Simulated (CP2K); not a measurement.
**C2H6OSSi (SMILES [SiH3]C1OCS1) in CP2K**

Wanted: energy and forces of C2H6OSSi.

The results are computed with CP2K 2026.2.

2 further runs of the same task are left out: 2 set aside as unsound or not needed.

**1. The molecule**

C2H6OSSi has 11 atoms, charge 0, and is taken as a singlet. SMILES: `[SiH3]C1OCS1`. The shape is that of a GFN2-xTB optimisation.

Bond lengths: Si1–C2 1.912 Å, C2–O3 1.429 Å, O3–C4 1.401 Å, C2–S5 1.841 Å, C4–S5 1.825 Å, Si1–H6 1.460 Å, Si1–H7 1.461 Å, Si1–H8 1.460 Å, C2–H9 1.094 Å, C4–H10 1.096 Å, C4–H11 1.094 Å. Some angles: Si1–C2–O3 110.2°, Si1–C2–S5 113.4°, O3–C2–S5 93.7°, C2–O3–C4 98.6°, O3–C4–S5 95.4°, C2–S5–C4 71.6°, Si1–C2–H9 116.1°, O3–C2–H9 110.6°, S5–C2–H9 110.6°, C2–Si1–H6 107.1°.

**2. The run**

File gas.inp:

```
&FORCE_EVAL
   METHOD QS
   &DFT
      &QS
         METHOD XTB
         EPS_DEFAULT 1.0E-10
         &XTB
            GFN_TYPE 0
            CHECK_ATOMIC_CHARGES F
         &END XTB
      &END QS
      ! isolated system
      &POISSON
         PERIODIC NONE
         POISSON_SOLVER ANALYTIC
      &END POISSON
      ! self-consistent field
      &SCF
         SCF_GUESS ATOMIC
         EPS_SCF 1.0E-06
         MAX_SCF 150
         ADDED_MOS 4
         &DIAGONALIZATION
            ALGORITHM STANDARD
         &END DIAGONALIZATION
         &MIXING
            METHOD DIRECT_P_MIXING
            ALPHA 0.4
         &END MIXING
      &PRINT
         &MOMENTS
            PERIODIC F
            REFERENCE COM
            MAX_MOMENT 1
         &END MOMENTS
         &MO ON
            ENERGIES T
            OCCUPATION_NUMBERS T
            NDIGITS 6
            &EACH
               QS_SCF 0
            &END EACH
            ADD_LAST NUMERIC
         &END MO
         &HIRSHFELD OFF
         &END HIRSHFELD
      &END PRINT
   &END DFT
   &SUBSYS
      &CELL
         ABC 13 10.4 11.6
         PERIODIC NONE
      &END CELL
      &COORD
         Si    -1.705770     0.173930     0.156720
         C      0.108860     0.156400     0.758990
         O      0.788500    -0.989250     0.242420
         C      1.626650    -0.339630    -0.672440
         S      1.188210     1.349090    -0.135870
         H     -2.292600     1.435810     0.599650
         H     -1.659580     0.085280    -1.300960
         H     -2.338860    -1.003170     0.743130
         H      0.258700     0.237300     1.839460
         H      1.342980    -0.526150    -1.714540
         H      2.682910    -0.579620    -0.516570
      &END COORD
      &TOPOLOGY
         &CENTER_COORDINATES
         &END CENTER_COORDINATES
      &END TOPOLOGY
   &END SUBSYS
   &PRINT
      &FORCES ON
      &END FORCES
   &END PRINT
&END FORCE_EVAL

&GLOBAL
   PROJECT gas
   RUN_TYPE ENERGY_FORCE
   PRINT_LEVEL MEDIUM
&END GLOBAL
```

Run with:

```bash
$ OMP_NUM_THREADS=1 cp2k.psmp -i gas.inp -o gas.out
```

The log of the run:

```text
Possible matches for unknown subsection

 MOMENTS

   subsection MOMENTS in section %__ROOT__%FORCE_EVAL%DFT%ENERGY_CORRECTION%PRINT score:  110
   subsection MOMENTS in section %__ROOT__%FORCE_EVAL%DFT%REAL_TIME_PROPAGATION%PRINT score:  110
   subsection MOMENTS in section %__ROOT__%FORCE_EVAL%DFT%PRINT score:  110
   subsection MOMENTS_FT in section %__ROOT__%FORCE_EVAL%DFT%REAL_TIME_PROPAGATION%PRINT score:  107
   enum SILENT in section %__ROOT__%GLOBAL%PRINT for keyword _SECTION_PARAMETERS_ score:  106

 *******************************************************************************
 *   ___                                                                       *
 *  /   \                                                                      *
 * [ABORT]                                                                     *
 *  \___/               unknown subsection MOMENTS of section PRINT            *
 *    |                                                                        *
 *  O/|                                                                        *
 * /| |                                                                        *
 * / \                                               input/input_parsing.F:192 *
 *******************************************************************************

 ===== Routine Calling Stack =====

            6 section_vals_parse
            5 section_vals_parse
            4 section_vals_parse
            3 section_vals_parse
            2 section_vals_parse
            1 read_input
```

It took 0.84 s on 1 thread of Intel Xeon 6975P-C (Granite Rapids), shared host; peak memory 0.16 GiB.

**3. Reading the log**

The program refused the input.

The telling line is `\___/               unknown subsection MOMENTS of section PRINT`. Cause: a section of the input isn't closed.
